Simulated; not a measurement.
**NaSc: candidate structures**

2 trial structures of NaSc are relaxed, then compared.

Program: an electronic-structure code. Level of theory: DFT PBE, scalar-relativistic, plane waves, PAW. These are calculated values, not measurements.

### Step 1. Starting point

It takes space group Fd-3m (No. 227, cubic). Conventional cell: a = 7.008 Å, b = 7.008 Å, c = 7.008 Å, α = 90.00°, β = 90.00°, γ = 90.00°. Na (site symmetry -43m) has 4 Na at 3.03 Å and 4 Sc at 3.03 Å as nearest neighbours. Around Sc (site symmetry -43m) lie 4 Na at 3.03 Å and 4 Sc at 3.03 Å.

Structure file:

```xyz
4
Lattice="0.0000 3.5040 3.5040 3.5040 0.0000 3.5040 3.5040 3.5040 0.0000" Properties=species:S:1:pos:R:3 pbc="T T T"
Na    3.5040    3.5040    3.5040
Na    5.2560    5.2560    5.2560
Sc    0.0000    0.0000    0.0000
Sc    1.7520    1.7520    1.7520
```

This is candidate A: NaTl (B32) type (Fd-3m, No. 227).

### Step 2. Probe: one point at the start (candidate A)

Input file input.yaml:

```yaml
crystal:
  lattice:
    - [0.0, 3.5039867676, 3.5039867676]
    - [3.5039867676, 0.0, 3.5039867676]
    - [3.5039867676, 3.5039867676, 0.0]
  atoms:
    - { symbol: Na, position: [0.5, 0.5, 0.5] }
    - { symbol: Na, position: [0.75, 0.75, 0.75] }
    - { symbol: Sc, position: [0.0, 0.0, 0.0] }
    - { symbol: Sc, position: [0.25, 0.25, 0.25] }
basis:
  ecutwfc: 420
kpoints:
  mp_grid: { grid: [4, 4, 4] }
hamiltonian:
  xc: pbe
scf:
  occupations: { method: gaussian, width: 0.1 }
  lower_state_search: "off"
output:
  forces: true
  stress: true
  eigenvalues: true
```

On the command line:

```console
$ dft run input.yaml --threads 1 --pin off --max-ram 2560MiB --backend cpu --events-out ev --progress --plain --runs-dir out
```

Output (excerpt; [...] marks lines left out):

```text
[...]
SCF converged after 6 iterations
Free energy (F): -7241.438200 eV
[...]
E sigma→0 (E₀):  -7241.426037 eV
Entropy (-TS):   -0.024327 eV (-6.082 meV/atom)
Fermi energy:    7.770202 eV
[...]
--- Forces (eV/Å), atoms counted from 1 ---
  atom   1  Na     0.00000000    -0.00000000    -0.00000000
  atom   2  Na    -0.00000000     0.00000000     0.00000000
  atom   3  Sc    -0.00000000     0.00000000     0.00000000
  atom   4  Sc    -0.00000000    -0.00000000    -0.00000000
[...]
--- Stress (GPa, compression-positive) ---
       11.542334       0.000000      -0.000000
        0.000000      11.542334       0.000000
       -0.000000      -0.000000      11.542334
  P = ⅓ Tr σ = 11.5423 GPa (115.423 kbar)
--- Band table (eV; the first three rows and the last of 8) ---
  k-point 0: bands = ["-43.9590", "-43.9379", "-41.9358", "-41.8409", "-20.6624", "-20.6624", "-20.6624", "-20.4525", "-20.4525", "-20.4525", "-15.9324", "-15.9324", "-15.9324", "-15.8576", "-15.8576", "-15.8576", "2.8248", "7.6203", "7.6203", "7.8770", "7.8770", "7.8770", "8.6157", "8.6157"]
[...]
```

It took 1.3 s on 1 thread of Arm Neoverse V1, shared host; peak memory 0.31 GiB.

The probe gives pressure 11.5 GPa, largest force 0.00 eV/Å, gap on this mesh none (metal). Stress or forces are large, so a loose relaxation on a coarse mesh comes first.

### Step 3. Coarse relaxation (candidate A)

Edit input.yaml of step 2 so:

```diff
@@ -23 +23,6 @@
   eigenvalues: true
+relax:
+  adjacent_minimum: "off"
+  f_tol: 0.04
+  max_steps: 70
+  cell: { stress_tol: 0.4 }
```

On the command line:

```console
$ dft run input.yaml --threads 1 --pin off --max-ram 2560MiB --backend cpu --events-out ev --progress --plain --runs-dir out
```

Output:

```text
Warning: RAYON_NUM_THREADS=1 ignored (pool sized by the plan → 1); use --threads N
Engine: dft, aarch64-unknown-linux-gnu
Pseudopotentials: kind: paw
Pseudopotential: Na, paw, valence charge 9, recommended cutoff 420 eV (normal), Na.paw
Pseudopotential: Sc, paw, valence charge 11, recommended cutoff 420 eV (normal), Sc.paw
Functional definition: PBE
  parameter kappa = 0.804
  parameter beta = 0.06672455060314922
  exchange = pbe_x(kappa = kappa, mu = beta*pi^2/3)
  correlation = pbe_c(beta = beta)
Crystal: 4 atoms, lattice volume = 86.043 Å³
Basis set: ecut = 420 eV, 1687 PW (Γ), exchange–correlation on 72×72×72 points (8 copies of the dense FFT grid, shifted against one another)
Bands: 24, of which v1, the nominal top of the filled ones, is band 20 counted from 1 (19 counted from 0)
Symmetry: 48 space group operations
Space group: Fd-3m (ITA 227), of the structure as read, at distance tolerance 4.4e-5 Å
k-points: 8 of 64
Non-local potential: Na, projectors of the file, l = 0: 3, l = 1: 2, l = 2: 1
Non-local potential: Sc, projectors of the file, l = 0: 3, l = 1: 2, l = 2: 3, l = 3: 1
PAW form: soft (Blöchl's): semilocal exchange-correlation on the pseudo side does not see the compensation charge
PAW one-centre angular grid: Na, 110 points (default); XC on 64 Gauss nodes
PAW one-centre angular grid: Sc, 590 points (default); XC on 64 Gauss nodes
Initial density: superposition of atomic densities (neutral atoms: chi_scale 0, normalization atom), corrected by the library's trained network
Initial wavefunctions: pseudopotential atomic-orbital guess
Functional: x = pbe(κ = 0.804, μ = 0.2195149727645171), c = pbe(β = 0.06672455060314922)
SCF iter   1: F=—  HF=-7241.439320 eV  |F-HF|=—  |Δ(HF+E_count)|=         —  Δρ=2.60e-3  dr2=6.91e-3  ethr=1.77e-3  ⟨swp⟩=4.1  Hψ=701  notcnv=0
preconditioner: auto → none  [insulator: Δε(μ)=0.107 eV  Ē_g=1.975 eV  σ=0.100 eV  W_gap=0.50  n_scr=14 (ndim 8)  ℏωp=11.3 eV  f_vac=0.000  D(μ)=4.91/eV (n_scr^D=58)  ε∞_Penn≈33.9]
SCF iter   2: F=—  HF=-7241.438041 eV  |F-HF|=—  |Δ(HF+E_count)|=   1.28e-3  Δρ=1.00e-3  dr2=3.79e-4  ethr=1.73e-5  ⟨swp⟩=2.5  Hψ=332  notcnv=0
SCF iter   3: F=—  HF=-7241.438154 eV  |F-HF|=—  |Δ(HF+E_count)|=   1.13e-4  Δρ=4.90e-4  dr2=8.60e-5  ethr=9.47e-7  ⟨swp⟩=2.0  Hψ=216  notcnv=0
SCF iter   4: F=—  HF=-7241.438201 eV  |F-HF|=—  |Δ(HF+E_count)|=   4.64e-5  Δρ=5.49e-5  dr2=1.33e-6  ethr=2.15e-7  ⟨swp⟩=2.0  Hψ=223  notcnv=0
iter 5 did not close the SCF: its close was put off for the readings that it lacked (scf_convergence_deferred on its scf_iter line)
SCF iter   5: F=-7241.438200 eV  HF=-7241.438200 eV  |F-HF|=1.70e-9  |Δ(HF+E_count)|=   5.84e-7  Δρ=8.08e-6  dr2=1.85e-8  ethr=3.34e-9  ⟨swp⟩=2.0  Hψ=349  notcnv=0
SCF iter   6: F=-7241.438200 eV  HF=-7241.438200 eV  |F-HF|=4.91e-11  |Δ(HF+E_count)|=  5.40e-10  Δρ=1.24e-6  dr2=4.43e-10  ethr=4.62e-11  ⟨swp⟩=2.0  Hψ=579  notcnv=0
SCF 1 converged in 6 iterations: F = -7241.438200 eV  dr2 = 4.43e-10
relax step   1: F+E_penalty+E_count = -7241.43819996 eV  Δ(F+E_penalty+E_count) = +0.000e0 eV  max|allowed force component| = 9.396e-19 eV/Å  Δτ_max = 0.0000 Å  P = +11.542 GPa  Ω = 86.043 Å³  (6 SCF iters, dr2 threshold 1.00e-7 eV, accepted)
Crystal: 4 atoms, lattice volume = 99.251 Å³
Basis set: ecut = 420 eV, 1917 PW (Γ), exchange–correlation on 72×72×72 points (8 copies of the dense FFT grid, shifted against one another)
Initial density: handed on by an earlier stage of this run
Initial wavefunctions: those handed on with the density
iter 1 solved again at ethr=3.11e-5 eV; its pass at ethr=3.10e-3 eV (dr2=1.24e-2 eV) is discarded
SCF iter   1: F=—  HF=-7242.071046 eV  |F-HF|=—  |Δ(HF+E_count)|=         —  Δρ=2.19e-3  dr2=1.17e-2  ethr=3.11e-5  ⟨swp⟩=1.0  Hψ=1010  notcnv=0
preconditioner: auto → Kerker (q_TF=auto, 2.345 Å⁻¹)  [metal: Δε(μ)=0.030 eV  Ē_g=1.842 eV  σ=0.100 eV  W_gap=0.16  n_scr=14 (ndim 8)  ℏωp=10.5 eV  f_vac=0.000  D(μ)=5.19/eV (n_scr^D=58)]
SCF iter   2: F=—  HF=-7242.069729 eV  |F-HF|=—  |Δ(HF+E_count)|=   1.32e-3  Δρ=1.48e-3  dr2=5.66e-3  ethr=2.93e-5  ⟨swp⟩=1.1  Hψ=193  notcnv=0
SCF iter   3: F=—  HF=-7242.068249 eV  |F-HF|=—  |Δ(HF+E_count)|=   1.48e-3  Δρ=3.96e-4  dr2=3.41e-4  ethr=1.42e-5  ⟨swp⟩=2.0  Hψ=226  notcnv=0
SCF iter   4: F=—  HF=-7242.068137 eV  |F-HF|=—  |Δ(HF+E_count)|=   1.12e-4  Δρ=1.36e-4  dr2=1.35e-5  ethr=8.53e-7  ⟨swp⟩=2.0  Hψ=272  notcnv=0
SCF iter   5: F=—  HF=-7242.068133 eV  |F-HF|=—  |Δ(HF+E_count)|=   4.10e-6  Δρ=3.37e-5  dr2=9.18e-7  ethr=3.39e-8  ⟨swp⟩=2.0  Hψ=347  notcnv=0
SCF iter   6: F=-7242.068133 eV  HF=-7242.068133 eV  |F-HF|=2.61e-8  |Δ(HF+E_count)|=   1.69e-7  Δρ=9.68e-6  dr2=5.51e-8  ethr=1.00e-9  ⟨swp⟩=5.1  Hψ=729  notcnv=0
SCF 2 converged in 6 iterations: F = -7242.068133 eV  dr2 = 5.51e-8
relax step   2: F+E_penalty+E_count = -7242.06813315 eV  Δ(F+E_penalty+E_count) = -6.299e-1 eV  max|allowed force component| = 8.529e-18 eV/Å  Δτ_max = 0.0000 Å  P = +4.461 GPa  Ω = 99.251 Å³  energy of the carried Pulay correction = -1.408e-3 eV  (6 SCF iters, dr2 threshold 4.00e-7 eV, accepted)
Crystal: 4 atoms, lattice volume = 109.842 Å³
Basis set: ecut = 420 eV, 2109 PW (Γ), exchange–correlation on 72×72×72 points (8 copies of the dense FFT grid, shifted against one another)
iter 1 solved again at ethr=4.12e-6 eV; its pass at ethr=3.10e-3 eV (dr2=1.65e-3 eV) is discarded
SCF iter   1: F=—  HF=-7242.240893 eV  |F-HF|=—  |Δ(HF+E_count)|=         —  Δρ=1.03e-3  dr2=1.55e-3  ethr=4.12e-6  ⟨swp⟩=2.8  Hψ=1207  notcnv=0
preconditioner: auto → Kerker (q_TF=auto, 2.306 Å⁻¹)  [metal: Δε(μ)=0.040 eV  Ē_g=1.698 eV  σ=0.100 eV  W_gap=0.22  n_scr=14 (ndim 8)  ℏωp=10.0 eV  f_vac=0.000  D(μ)=6.00/eV (n_scr^D=58)]
SCF iter   2: F=—  HF=-7242.240902 eV  |F-HF|=—  |Δ(HF+E_count)|=   8.74e-6  Δρ=7.19e-4  dr2=8.92e-4  ethr=3.87e-6  ⟨swp⟩=1.0  Hψ=192  notcnv=0
SCF iter   3: F=—  HF=-7242.240818 eV  |F-HF|=—  |Δ(HF+E_count)|=   8.39e-5  Δρ=1.55e-4  dr2=3.12e-5  ethr=2.23e-6  ⟨swp⟩=2.1  Hψ=234  notcnv=0
SCF iter   4: F=—  HF=-7242.240836 eV  |F-HF|=—  |Δ(HF+E_count)|=   1.78e-5  Δρ=4.98e-5  dr2=3.13e-6  ethr=7.80e-8  ⟨swp⟩=3.0  Hψ=368  notcnv=0
iter 5 did not close the SCF: its close was put off for the readings that it lacked (scf_convergence_deferred on its scf_iter line)
SCF iter   5: F=-7242.240835 eV  HF=-7242.240835 eV  |F-HF|=6.64e-8  |Δ(HF+E_count)|=   1.03e-6  Δρ=1.58e-5  dr2=1.82e-7  ethr=7.82e-9  ⟨swp⟩=2.0  Hψ=347  notcnv=0
SCF iter   6: F=-7242.240835 eV  HF=-7242.240835 eV  |F-HF|=5.09e-9  |Δ(HF+E_count)|=   7.62e-8  Δρ=4.88e-6  dr2=2.22e-8  ethr=4.56e-10  ⟨swp⟩=2.1  Hψ=718  notcnv=0
SCF 3 converged in 6 iterations: F = -7242.240835 eV  dr2 = 2.22e-8
relax step   3: F+E_penalty+E_count = -7242.24083468 eV  Δ(F+E_penalty+E_count) = -1.727e-1 eV  max|allowed force component| = 4.265e-18 eV/Å  Δτ_max = 0.0000 Å  P = +1.026 GPa  Ω = 109.842 Å³  energy of the carried Pulay correction = -2.401e-3 eV  (6 SCF iters, dr2 threshold 4.00e-7 eV, accepted)
Crystal: 4 atoms, lattice volume = 114.990 Å³
Basis set: ecut = 420 eV, 2229 PW (Γ), exchange–correlation on 72×72×72 points (8 copies of the dense FFT grid, shifted against one another)
iter 1 solved again at ethr=4.27e-7 eV; its pass at ethr=3.10e-3 eV (dr2=1.71e-4 eV) is discarded
SCF iter   1: F=—  HF=-7242.252584 eV  |F-HF|=—  |Δ(HF+E_count)|=         —  Δρ=4.55e-4  dr2=1.80e-4  ethr=4.27e-7  ⟨swp⟩=2.1  Hψ=1232  notcnv=0
preconditioner: auto → Kerker (q_TF=auto, 2.288 Å⁻¹)  [metal: Δε(μ)=0.026 eV  Ē_g=1.650 eV  σ=0.100 eV  W_gap=0.15  n_scr=14 (ndim 8)  ℏωp=9.8 eV  f_vac=0.000  D(μ)=6.64/eV (n_scr^D=58)]
SCF iter   2: F=—  HF=-7242.252629 eV  |F-HF|=—  |Δ(HF+E_count)|=   4.55e-5  Δρ=2.79e-4  dr2=8.28e-5  ethr=4.27e-7  ⟨swp⟩=1.9  Hψ=220  notcnv=0
SCF iter   3: F=—  HF=-7242.252648 eV  |F-HF|=—  |Δ(HF+E_count)|=   1.85e-5  Δρ=9.21e-5  dr2=1.16e-5  ethr=2.07e-7  ⟨swp⟩=1.9  Hψ=211  notcnv=0
SCF iter   4: F=—  HF=-7242.252647 eV  |F-HF|=—  |Δ(HF+E_count)|=   3.60e-7  Δρ=2.16e-5  dr2=5.98e-7  ethr=2.90e-8  ⟨swp⟩=2.4  Hψ=280  notcnv=0
iter 5 did not close the SCF: its close was put off for the readings that it lacked (scf_convergence_deferred on its scf_iter line)
SCF iter   5: F=-7242.252647 eV  HF=-7242.252647 eV  |F-HF|=2.17e-8  |Δ(HF+E_count)|=   5.72e-8  Δρ=8.45e-6  dr2=4.00e-8  ethr=1.49e-9  ⟨swp⟩=2.0  Hψ=355  notcnv=0
SCF iter   6: F=-7242.252647 eV  HF=-7242.252647 eV  |F-HF|=1.52e-9  |Δ(HF+E_count)|=   1.40e-8  Δρ=2.68e-6  dr2=7.08e-9  ethr=1.00e-10  ⟨swp⟩=1.4  Hψ=585  notcnv=0
SCF 4 converged in 6 iterations: F = -7242.252647 eV  dr2 = 7.08e-9
relax step   4: F+E_penalty+E_count = -7242.25264723 eV  Δ(F+E_penalty+E_count) = -1.181e-2 eV  max|allowed force component| = 5.060e-18 eV/Å  Δτ_max = 0.0000 Å  P = -0.228 GPa  Ω = 114.990 Å³  energy of the carried Pulay correction = -2.846e-3 eV  (6 SCF iters, dr2 threshold 4.00e-7 eV, accepted)
Basis set: ecut = 420 eV, 2229 PW (Γ), exchange–correlation on 80×80×80 points (8 copies of the dense FFT grid, shifted against one another)
Initial wavefunctions: pseudopotential atomic-orbital guess (no wavefunctions were taken with the density)
iter 1 solved again at ethr=1.40e-7 eV; its pass at ethr=3.10e-3 eV (dr2=5.60e-5 eV) is discarded
SCF iter   1: F=—  HF=-7242.258254 eV  |F-HF|=—  |Δ(HF+E_count)|=         —  Δρ=7.33e-4  dr2=4.21e-5  ethr=1.40e-7  ⟨swp⟩=3.0  Hψ=1185  notcnv=0
preconditioner: auto → Kerker (q_TF=auto, 2.288 Å⁻¹)  [metal: Δε(μ)=0.025 eV  Ē_g=1.651 eV  σ=0.100 eV  W_gap=0.14  n_scr=14 (ndim 8)  ℏωp=9.8 eV  f_vac=0.000  D(μ)=6.65/eV (n_scr^D=58)]
SCF iter   2: F=—  HF=-7242.261019 eV  |F-HF|=—  |Δ(HF+E_count)|=   2.77e-3  Δρ=3.50e-4  dr2=6.38e-6  ethr=1.05e-7  ⟨swp⟩=2.0  Hψ=338  notcnv=0
SCF iter   3: F=—  HF=-7242.261856 eV  |F-HF|=—  |Δ(HF+E_count)|=   8.36e-4  Δρ=1.06e-4  dr2=9.90e-7  ethr=1.60e-8  ⟨swp⟩=2.0  Hψ=350  notcnv=0
SCF iter   4: F=—  HF=-7242.261938 eV  |F-HF|=—  |Δ(HF+E_count)|=   8.23e-5  Δρ=6.36e-6  dr2=6.94e-8  ethr=2.48e-9  ⟨swp⟩=2.0  Hψ=355  notcnv=0
SCF iter   5: F=—  HF=-7242.261938 eV  |F-HF|=—  |Δ(HF+E_count)|=   2.71e-8  Δρ=1.77e-6  dr2=1.15e-8  ethr=1.73e-10  ⟨swp⟩=2.0  Hψ=220  notcnv=0
SCF iter   6: F=-7242.261938 eV  HF=-7242.261938 eV  |F-HF|=1.27e-10  |Δ(HF+E_count)|=   3.94e-9  Δρ=7.31e-7  dr2=8.13e-10  ethr=6.40e-12  ⟨swp⟩=4.0  Hψ=582  notcnv=0
SCF 5 converged in 6 iterations: F = -7242.261938 eV  dr2 = 8.13e-10
relax step   5: F+E_penalty+E_count = -7242.26193803 eV  Δ(F+E_penalty+E_count) = -9.291e-3 eV  max|allowed force component| = 7.445e-18 eV/Å  Δτ_max = 0.0000 Å  P = -0.045 GPa  Ω = 114.990 Å³  stress off target by 4.52e-2 GPa  SCF on the basis re-selected at this cell (its energy is not comparable with the rows above)  (6 SCF iters)
basis re-selected at this cell: Δ(F+E_penalty+E_count) = -9.291e-3 eV, ΔP = +0.183 GPa vs the last step (what re-selecting the basis moved, of the pressure what is left beyond the Pulay correction that the steps carried, after the strain that the cell walked since its last selection, with what the two solves' SCF thresholds leave and, on support functions, any second-order correction that the steps lacked; it is no measure of the basis error at this ecutwfc). The dense FFT grid was sized anew with the basis: this SCF ran on 40×40×40 points, the steps before it on 36×36×36, so part of this shift can come from that change (see relax.cell in the input reference). This SCF's stress stands 4.52e-2 GPa from its target on what of the cell is left free (relax.cell.stress_tol is 4.00e-1 GPa) and its largest allowed force component is 7.44e-18 eV/Å (relax.f_tol is 4.00e-2 eV/Å): within both
SCF converged after 6 iterations
Free energy (F): -7242.261938 eV
Harris-Foulkes:  -7242.261938 eV  (|F-HF|=1.27e-10)
Internal energy: -7242.228693 eV  (E = F + TS)
E sigma→0 (E₀):  -7242.245316 eV
Entropy (-TS):   -0.033245 eV (-8.311 meV/atom)
Fermi energy:    5.204879 eV
--- Per-component energies (eV) ---
  E_band       = -842.262564
  E_kinetic    = 757.577843
  E_local      = -4567.202736  (includes V_loc(G=0)·N_el)
  E_nonlocal   = 399.750931
  E_hartree    = 1616.586015
  E_xc         = -282.835150
  E_vxc        = -353.425330  (∫ρ·V_xc dr)
  E_paw        = -2437.578702  (= ΣΔE_a)
  E_vpaw       = -312.136434  (= ΣTr[D̂ρ^β])
  E_aug_tail   = -0.000051  (compensation charges beyond the density's cutoff)
  E_ewald      = -2728.526844
  E_smearing   = -0.033245  (= −TS)
  E_closure    = -0.000000  (closes the sum)
  Σ components = -7242.261938   (vs F -7242.261938, Δ=0.00e0)
--- Forces (eV/Å), atoms counted from 1 ---
  atom   1  Na    -0.00000000     0.00000000    -0.00000000
  atom   2  Na    -0.00000000    -0.00000000     0.00000000
  atom   3  Sc    -0.00000000    -0.00000000     0.00000000
  atom   4  Sc     0.00000000     0.00000000    -0.00000000
  max |Σ_I F_I| component: 1.45e-18 eV/Å
--- Stress (GPa, compression-positive) ---
       -0.045175       0.000000       0.000000
        0.000000      -0.045175       0.000000
        0.000000       0.000000      -0.045175
  P = ⅓ Tr σ = -0.0452 GPa (-0.452 kbar)
--- Band table (eV; the first three rows and the last of 8) ---
  k-point 0: bands = ["-46.6650", "-46.6590", "-45.0715", "-45.0432", "-23.7143", "-23.7143", "-23.7143", "-23.6304", "-23.6304", "-23.6304", "-18.6085", "-18.6085", "-18.6085", "-18.5778", "-18.5778", "-18.5778", "0.8580", "5.2583", "5.2583", "5.2741", "5.2741", "5.2741", "5.8587", "5.8587"]
  k-point 1: bands = ["-46.6644", "-46.6596", "-45.0686", "-45.0461", "-23.7186", "-23.7186", "-23.7124", "-23.6330", "-23.6262", "-23.6262", "-18.6102", "-18.6102", "-18.6082", "-18.5786", "-18.5761", "-18.5761", "1.3642", "4.6752", "5.0906", "5.0906", "5.4295", "5.5231", "5.5231", "5.9528"]
  k-point 2: bands = ["-46.6635", "-46.6605", "-45.0645", "-45.0503", "-23.7226", "-23.7226", "-23.7103", "-23.6357", "-23.6224", "-23.6224", "-18.6118", "-18.6118", "-18.6083", "-18.5790", "-18.5745", "-18.5745", "2.5015", "3.1467", "5.0553", "5.0553", "5.3708", "5.5223", "5.5223", "6.3358"]
  k-point 7: bands = ["-46.6620", "-46.6620", "-45.0574", "-45.0574", "-23.7309", "-23.7309", "-23.6730", "-23.6730", "-23.6143", "-23.6143", "-18.6154", "-18.6154", "-18.5933", "-18.5933", "-18.5713", "-18.5713", "3.6903", "3.6903", "3.9852", "3.9852", "5.6273", "5.6273", "5.7094", "5.7094"]
--- Relaxed structure (4 steps of the walk, 4 accepted, 1 SCFs on fresh bases) ---
  F+E_penalty+E_count = -7242.26193803 eV   max|allowed force component| = 7.445e-18 eV/Å   (the final SCF, on the basis selected at the relaxed cell)
  cell:  # Å, volume = 114.9905 Å³
    - [-1.6687344346552247e-33, 3.8596149205810297, 3.8596149205810297]
    - [3.8596149205810297, -6.830982192781458e-34, 3.8596149205810297]
    - [3.8596149205810297, 3.8596149205810297, 1.75153413630786e-35]
  atoms:
    - { symbol: Na, position: [0.5, 0.5, 0.5] }
    - { symbol: Na, position: [0.75, 0.75, 0.75] }
    - { symbol: Sc, position: [-1.420618020110733e-35, -2.4372366083058423e-34, 7.31063631004087e-35] }
    - { symbol: Sc, position: [0.25, 0.25, 0.25] }
```

Wall time 7.1 s (1 thread of Arm Neoverse V1, shared host); peak memory 0.36 GiB.

The steps of the relaxation:

```
step  energy from step 1 (eV/cell)  largest force component (eV/Å)  pressure (GPa)  volume (Å³)
   1                        0.0000                          0.0000           11.54        86.04
   2                       -0.6299                          0.0000            4.46        99.25
   3                       -0.8026                          0.0000            1.03       109.84
   4                       -0.8144                          0.0000           -0.23       114.99
   5                       -0.8237                          0.0000           -0.05       114.99
```

Step 1 is the start. Step 5 repeats the geometry before it on a plane-wave basis chosen anew for that cell, so its energy need not be comparable with the rows above.

Lengths and angles in the start's conventional setting:

|  | before | after | change |
| --- | --- | --- | --- |
| a (Å) | 7.008 | 7.719 | +10.1 % |
| b (Å) | 7.008 | 7.719 | +10.1 % |
| c (Å) | 7.008 | 7.719 | +10.1 % |
| volume (Å³/atom) | 21.51 | 28.75 | +33.6 % |
| shortest distance (Å) | 3.035 | 3.343 | +10.1 % |
| space group (0.01 Å) | Fd-3m | Fd-3m | same |

The run keeps the 48 symmetry operations of the start, so it could not have lowered the symmetry.

### Step 4. Relaxing cell and atoms (candidate A)

Input file input.yaml:

```yaml
crystal:
  lattice:
    - [0.0, 3.8596149206, 3.8596149206]
    - [3.8596149206, 0.0, 3.8596149206]
    - [3.8596149206, 3.8596149206, 0.0]
  atoms:
    - { symbol: Na, position: [0.0, 0.0, 0.0] }
    - { symbol: Na, position: [0.25, 0.25, 0.25] }
    - { symbol: Sc, position: [0.5, 0.5, 0.5] }
    - { symbol: Sc, position: [0.75, 0.75, 0.75] }
basis:
  ecutwfc: 420
kpoints:
  mp_grid: { grid: [10, 10, 10] }
hamiltonian:
  xc: pbe
scf:
  occupations: { method: gaussian, width: 0.1 }
output:
  forces: true
  stress: true
  eigenvalues: true
relax:
  adjacent_minimum: "off"
  f_tol: 0.01
  max_steps: 80
  cell: { stress_tol: 0.05 }
```

On the command line:

```console
$ dft run input.yaml --threads 1 --pin off --max-ram 2560MiB --backend cpu --events-out ev --progress --plain --runs-dir out
```

Output (excerpt; [...] marks lines left out):

```text
Warning: RAYON_NUM_THREADS=1 ignored (pool sized by the plan → 1); use --threads N
[...]
[... 4 set-up lines as earlier in the session ...]
[...]
Crystal: 4 atoms, lattice volume = 114.990 Å³
[...]
  F+E_penalty+E_count = -7242.27361687 eV   max|allowed force component| = 3.903e-18 eV/Å   (the final SCF, on the basis selected at the relaxed cell)
  cell:  # Å, volume = 114.9905 Å³
    - [0.0, 3.8596149206, 3.8596149206]
    - [3.8596149206, 0.0, 3.8596149206]
    - [3.8596149206, 3.8596149206, 0.0]
  atoms:
    - { symbol: Na, position: [0.0, 0.0, 0.0] }
    - { symbol: Na, position: [0.25, 0.25, 0.25] }
    - { symbol: Sc, position: [0.5, 0.5, 0.5] }
    - { symbol: Sc, position: [0.75, 0.75, 0.75] }
```

Wall time 15 s (1 thread of Arm Neoverse V1, shared host); peak memory 0.43 GiB.

The steps of the relaxation:

| step | E - E(step 1) (eV/cell) | largest force component (eV/Å) | pressure (GPa) | volume (Å³) |
| --- | --- | --- | --- | --- |
| 1 | 0.0000 | 0.0000 | 0.02 | 114.99 |
| 2 | 0.0000 | 0.0000 | 0.02 | 114.99 |

Step 1 is the start. Step 2 repeats the geometry before it on a plane-wave basis chosen anew for that cell, so its energy need not be comparable with the rows above.

Lengths and angles in the start's conventional setting:

|  | before | after | change |
| --- | --- | --- | --- |
| a (Å) | 7.719 | 7.719 | 0.0 % |
| b (Å) | 7.719 | 7.719 | 0.0 % |
| c (Å) | 7.719 | 7.719 | 0.0 % |
| volume (Å³/atom) | 28.75 | 28.75 | 0.0 % |
| shortest distance (Å) | 3.343 | 3.343 | 0.0 % |
| space group (0.01 Å) | Fd-3m | Fd-3m | same |

Forces and stress were held to the start's 48 operations: a distortion of lower symmetry was not tested.

### Step 5. A further run, with the input changed

Edit input.yaml of step 4 so:

```diff
@@ -11,3 +11,3 @@
 basis:
-  ecutwfc: 420
+  ecutwfc: "40 Ry/bohr"
 kpoints:
@@ -18,10 +18,6 @@
   occupations: { method: gaussian, width: 0.1 }
+  max_iter: 80
 output:
   forces: true
+  eigenvalues: true
   stress: true
-  eigenvalues: true
-relax:
-  adjacent_minimum: "off"
-  f_tol: 0.01
-  max_steps: 80
-  cell: { stress_tol: 0.05 }
```

On the command line:

```console
$ dft run input.yaml --threads 1 --pin off --max-ram 2560MiB --backend cpu --events-out ev --progress --plain --runs-dir out
```

Output:

```text
Error: YAML parse error: error: line 12 column 12: unknown unit factor `Ry/bohr`
  --> <input>:12:12
   |
10 |     - { symbol: Sc, position: [0.75, 0.75, 0.75] }
11 | basis:
12 |   ecutwfc: "40 Ry/bohr"
   |            ^ unknown unit factor `Ry/bohr`
13 | kpoints:
14 |   mp_grid: { grid: [10, 10, 10] }
   |
```

Run time: 0.02 s. Hardware: 1 thread of Arm Neoverse V1, shared host; peak memory 0.021 GiB.

(Part 1 of 4 ends here.)
